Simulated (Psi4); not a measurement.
# [B2H2F2]− (SMILES [BH2-]B(F)F): UB3LYP/def2-SVPD

What is the energy change on altering one bond length of [B2H2F2]− at UB3LYP/def2-SVPD? The job is set up through a QCSchema input.

The calculation is run with Psi4 1.11.

## (1) The system as given

[B2H2F2]− has 6 atoms, charge -1, and is taken as a doublet. As SMILES, `[BH2-]B(F)F`. Geometry: relaxed at GFN2-xTB.

Bond lengths: B1–B2 1.572 Å, B2–F3 1.417 Å, B2–F4 1.416 Å, B1–H5 1.209 Å, B1–H6 1.208 Å. Angles: B1–B2–F3 127.4°, B1–B2–F4 127.5°, F3–B2–F4 105.1°, B2–B1–H5 123.6°, B2–B1–H6 123.6°, H5–B1–H6 112.7°.

## (2) Energy and gradient at UB3LYP/def2-SVPD

File job.json:

```json
{
  "schema_name": "qcschema_input",
  "schema_version": 1,
  "molecule": {
    "schema_name": "qcschema_molecule",
    "schema_version": 2,
    "symbols": ["B", "B", "F", "F", "H", "H"],
    "geometry": [-0.61998135, 1.4220945, -0.41696807, 0.52846191, -1.20723264, 0.35356776, -0.09805789, -3.6120981, -0.64403756, 2.40528121, -1.68591916, 2.20043489, -2.22921542, 1.67936181, -2.01730154, 0.01351154, 3.40379359, 0.52430451],
    "molecular_charge": -1,
    "molecular_multiplicity": 2,
    "fix_symmetry": "c1"
  },
  "driver": "gradient",
  "model": {
    "method": "b3lyp",
    "basis": "def2-SVPD"
  },
  "keywords": {
    "reference": "uks",
    "puream": true,
    "e_convergence": 1e-09,
    "d_convergence": 1e-08,
    "scf_type": "pk",
    "dft_radial_points": 99,
    "dft_spherical_points": 590,
    "maxiter": 200
  }
}
```

Command:

```console
$ psi4 --qcschema job.json -n 1 --memory 1600MB
```

stdout:

```text
[...]
  Running in c1 symmetry.
[...]
  Nuclear repulsion =   91.248502672931494
[...]
  Multiplicity = 2
[...]
  Nalpha       = 16
  Nbeta        = 15
[...]
    Number of basis functions: 102
[...]
   @UKS iter   1:  -250.29565321297252   -6.09181e-01   6.27856e-03 DIIS/ADIIS
[...]
   @UKS iter  12:  -250.53492889268961   -2.21689e-12   3.22628e-09 DIIS
[...]
   @S^2 Observed:                7.520197263E-01
[...]
    Orbital Energies [Eh]
    ---------------------
    Alpha Occupied:
       1A    -24.484395     2A    -24.484174     3A     -6.614386
       4A     -6.501217     5A     -0.980492     6A     -0.946543
       7A     -0.360453     8A     -0.304085     9A     -0.296209
      10A     -0.263402    11A     -0.238134    12A     -0.219032
      13A     -0.195922    14A     -0.117693    15A     -0.116846
      16A      0.022222
    Alpha Virtual:
      17A      0.161791    18A      0.182305    19A      0.232908
      20A      0.235668    21A      0.262771    22A      0.265101
      23A      0.268973    24A      0.295467    25A      0.296421
[...]
  @UKS Final Energy:  -250.53492889268961
   => Energetics <=
    Nuclear Repulsion Energy =             91.2485026729314939
    One-Electron Energy =                -534.0036961255818824
    Two-Electron Energy =                 216.4683249626776842
    DFT Exchange-Correlation Energy =     -24.2480604027169377
    Empirical Dispersion Energy =           0.0000000000000000
    VV10 Nonlocal Energy =                  0.0000000000000000
    Total Energy =                       -250.5349288926896065
[...]
 Multipole Moments:
 ------------------------------------------------------------------------------------
     Multipole            Electronic (a.u.)      Nuclear  (a.u.)        Total (a.u.)
 ------------------------------------------------------------------------------------
 L = 1.  Multiply by 2.5417464519 to convert [e a0] to [Debye]
 Dipole X            :          2.0853114           -1.5402047            0.5451067
 Dipole Y            :         -4.7795180            3.5327916           -1.2467264
 Dipole Z            :          1.4045461           -1.0375927            0.3669534
 Magnitude           :                                                    1.4092987
[...]
  -Total Gradient:
     Atom            X                  Y                   Z
    ------   -----------------  -----------------  -----------------
       1        0.011072527965    -0.025431078146     0.007621214429
       2       -0.019719061049     0.046224988646    -0.013560720616
       3       -0.000212000689    -0.012614760977    -0.001977714317
       4        0.008002114009    -0.006090317690     0.007410875357
       5        0.004526329625     0.002126224496     0.004915255962
       6       -0.003654456486    -0.004253218061    -0.004396476364
[...]
```

The result, in JSON:

```text
{
 "driver": "gradient",
 "model": {
  "method": "b3lyp",
  "basis": "def2-SVPD"
 },
 "success": true,
 "return_result": [0.011072527964841136, -0.02543107814615765, 0.007621214428801603, -0.019719061049370663, 0.046224988645996654, -0.013560720616034647, -0.0002120006893809312, -0.012614760976957823, -0.0019777143167878375, 0.008002114009118377, -0.0060903176896524094, 0.007410875357421798, 0.004526329625326286, 0.002126224496123475, 0.004915255962037013, -0.003654456486094443, -0.0042532180612951664, -0.004396476363557625],
 "properties": {
  "calcinfo_nbasis": 102,
  "calcinfo_nmo": 102,
  "calcinfo_nalpha": 16,
  "calcinfo_nbeta": 15,
  "calcinfo_natom": 6,
  "nuclear_repulsion_energy": 91.2485026729315,
  "return_energy": -250.5349288926896,
  "return_gradient": [0.011072527964841136, -0.02543107814615765, 0.007621214428801603, -0.019719061049370663, 0.046224988645996654, -0.013560720616034647, -0.0002120006893809312, -0.012614760976957823, -0.0019777143167878375, 0.008002114009118377, -0.0060903176896524094, 0.007410875357421798, 0.004526329625326286, 0.002126224496123475, 0.004915255962037013, -0.003654456486094443, -0.0042532180612951664, -0.004396476363557625],
  "scf_one_electron_energy": -534.0036961255819,
  "scf_two_electron_energy": 216.46832496267768,
  "scf_xc_energy": -24.248060402716938,
  "scf_dipole_moment": [0.5451067100084697, -1.2467263758434664, 0.3669533866368404],
  "scf_total_energy": -250.5349288926896,
  "scf_total_gradient": [0.011072527964841136, -0.02543107814615765, 0.007621214428801603, -0.019719061049370663, 0.046224988645996654, -0.013560720616034647, -0.0002120006893809312, -0.012614760976957823, -0.0019777143167878375, 0.008002114009118377, -0.0060903176896524094, 0.007410875357421798, 0.004526329625326286, 0.002126224496123475, 0.004915255962037013, -0.003654456486094443, -0.0042532180612951664, -0.004396476363557625],
  "scf_iterations": 12
 }
}
```

Wall time 45 s (1 thread of Intel Xeon Platinum 8488C (Sapphire Rapids), shared host); peak memory 0.72 GiB.

## (3) The distorted shape, same level

File b2f2h2.json:

```json
{
 "schema_name": "qcschema_input",
 "schema_version": 1,
 "molecule": {
  "schema_name": "qcschema_molecule",
  "schema_version": 2,
  "symbols": ["B", "B", "F", "F", "H", "H"],
  "geometry": [-0.81002921, 0.82758288, -0.69934984, 0.33841404, -1.80174426, 0.07118598, -0.28810576, -4.20660972, -0.92641934, 2.21523334, -2.28043078, 1.91805312, -2.41926329, 1.08485019, -2.29968331, 0.01351154, 3.40379359, 0.52430451],
  "molecular_charge": -1,
  "molecular_multiplicity": 2,
  "fix_symmetry": "c1",
  "fix_com": true,
  "fix_orientation": true
 },
 "driver": "gradient",
 "model": {
  "method": "b3lyp",
  "basis": "def2-SVPD"
 },
 "keywords": {
  "reference": "uks",
  "puream": true,
  "e_convergence": 1e-09,
  "d_convergence": 1e-08,
  "scf_type": "pk",
  "dft_radial_points": 99,
  "dft_spherical_points": 590,
  "maxiter": 200,
  "scf_properties": ["MAYER_INDICES", "LOWDIN_CHARGES", "MULLIKEN_CHARGES"]
 }
}
```

Command:

```console
$ psi4 --qcschema b2f2h2.json -n 1 --memory 1600MB
```

stdout:

```text
[...]
  Running in c1 symmetry.
[...]
  Nuclear repulsion =   90.387352863720693
[...]
  Multiplicity = 2
[...]
  Nalpha       = 16
  Nbeta        = 15
[...]
    Number of basis functions: 102
[...]
   @UKS iter   1:  -250.26895334837980   -6.42932e-01   6.25136e-03 DIIS/ADIIS
[...]
   @UKS iter  13:  -250.50920853424111   -3.97904e-12   3.84850e-09 DIIS
[...]
   @S^2 Observed:                7.527249328E-01
[...]
  @UKS Final Energy:  -250.50920853424111
   => Energetics <=
    Nuclear Repulsion Energy =             90.3873528637206931
    One-Electron Energy =                -532.0463897334775538
    Two-Electron Energy =                 215.3350559928173880
    DFT Exchange-Correlation Energy =     -24.1852276573016560
    Empirical Dispersion Energy =           0.0000000000000000
    VV10 Nonlocal Energy =                  0.0000000000000000
    Total Energy =                       -250.5092085342411110
[...]
 Multipole Moments:
 ------------------------------------------------------------------------------------
     Multipole            Electronic (a.u.)      Nuclear  (a.u.)        Total (a.u.)
 ------------------------------------------------------------------------------------
 L = 1.  Multiply by 2.5417464519 to convert [e a0] to [Debye]
 Dipole X            :        -12.5985159           12.5803206           -0.0181952
 Dipole Y            :         59.2425361          -58.7655276            0.4770085
 Dipole Z            :         -3.9571073            4.0085059            0.0513987
 Magnitude           :                                                    0.4801146
[...]
  Mulliken Charges: (a.u.)
   Center  Symbol    Alpha    Beta     Spin     Total
       1     B     3.54064  2.84455  0.69609 -1.38519
       2     B     2.23896  1.84940  0.38956  0.91164
       3     F     4.76879  4.73870  0.03009 -0.50748
       4     F     4.76181  4.73886  0.02294 -0.50067
       5     H     0.28199  0.36064 -0.07865  0.35737
       6     H     0.40782  0.46785 -0.06002  0.12433
   Total alpha = 16.00000, Total beta = 15.00000, Total charge = -1.00000
  Lowdin Charges: (a.u.)
   Center  Symbol    Alpha    Beta     Spin     Total
[...]
  -Total Gradient:
     Atom            X                  Y                   Z
    ------   -----------------  -----------------  -----------------
       1       -0.002806530073    -0.072916133670    -0.013628969878
       2       -0.025114129250     0.045740067037    -0.019132203485
       3        0.000733209830    -0.015684743416    -0.001477334004
       4        0.009762857750    -0.006443077425     0.009157593778
       5        0.002086573317    -0.002711044220     0.001706938219
       6        0.015332865378     0.052036390182     0.023370728855
[...]
```

The result, in JSON:

```text
{
 "driver": "gradient",
 "model": {
  "method": "b3lyp",
  "basis": "def2-SVPD"
 },
 "success": true,
 "return_result": [-0.0028065300727045705, -0.07291613366956179, -0.013628969877842186, -0.025114129249885556, 0.04574006703675185, -0.01913220348535486, 0.0007332098302372594, -0.015684743415894015, -0.0014773340044682004, 0.009762857750434895, -0.006443077425038669, 0.009157593778175543, 0.0020865733166392786, -0.0027110442201661207, 0.0017069382191294835, 0.015332865377858804, 0.05203639018197763, 0.02337072885482462],
 "properties": {
  "calcinfo_nbasis": 102,
  "calcinfo_nmo": 102,
  "calcinfo_nalpha": 16,
  "calcinfo_nbeta": 15,
  "calcinfo_natom": 6,
  "nuclear_repulsion_energy": 90.3873528637207,
  "return_energy": -250.5092085342411,
  "return_gradient": [-0.0028065300727045705, -0.07291613366956179, -0.013628969877842186, -0.025114129249885556, 0.04574006703675185, -0.01913220348535486, 0.0007332098302372594, -0.015684743415894015, -0.0014773340044682004, 0.009762857750434895, -0.006443077425038669, 0.009157593778175543, 0.0020865733166392786, -0.0027110442201661207, 0.0017069382191294835, 0.015332865377858804, 0.05203639018197763, 0.02337072885482462],
  "scf_one_electron_energy": -532.0463897334776,
  "scf_two_electron_energy": 215.3350559928174,
  "scf_xc_energy": -24.185227657301656,
  "scf_dipole_moment": [-0.018195236357435363, 0.47700851012594825, 0.051398655876443655],
  "scf_total_energy": -250.5092085342411,
  "scf_total_gradient": [-0.0028065300727045705, -0.07291613366956179, -0.013628969877842186, -0.025114129249885556, 0.04574006703675185, -0.01913220348535486, 0.0007332098302372594, -0.015684743415894015, -0.0014773340044682004, 0.009762857750434895, -0.006443077425038669, 0.009157593778175543, 0.0020865733166392786, -0.0027110442201661207, 0.0017069382191294835, 0.015332865377858804, 0.05203639018197763, 0.02337072885482462],
  "scf_iterations": 13
 }
}
```

Wall time 46 s (1 thread of Intel Xeon Platinum 8488C (Sapphire Rapids), shared host); peak memory 0.72 GiB.

## (4) Results

At UB3LYP/def2-SVPD:

```
                                                         quantity          value
                                        first shape: total energy  -250.53493 Eh
                  first shape: HOMO energy (highest over α and β)        0.60 eV
                   first shape: LUMO energy (lowest over α and β)        3.30 eV
                                                first shape: ⟨S²⟩          0.752
                            first shape: largest force on an atom     2.677 eV/Å
                                    distorted shape: total energy  -250.50921 Eh
              distorted shape: HOMO energy (highest over α and β)        0.30 eV
               distorted shape: LUMO energy (lowest over α and β)        3.06 eV
                                            distorted shape: ⟨S²⟩          0.753
                        distorted shape: largest force on an atom     3.817 eV/Å
energy change with the B1–H6 bond stretched from 1.208 to 1.571 Å       0.700 eV
```

**Reading.** With the B1–H6 bond stretched from 1.208 to 1.571 Å the energy rises by 0.70 eV (16.1 kcal/mol). The first shape isn't relaxed at this level, so the change isn't measured from a minimum. The largest force (first shape) is 2.68 eV/Å: the shape isn't a stationary point for this species at this level. The HOMO (first shape) lies at positive energy, 0.60 eV; only total energies tell whether the electron is bound. The HOMO (distorted shape) lies at positive energy, 0.30 eV; only total energies tell whether the electron is bound.
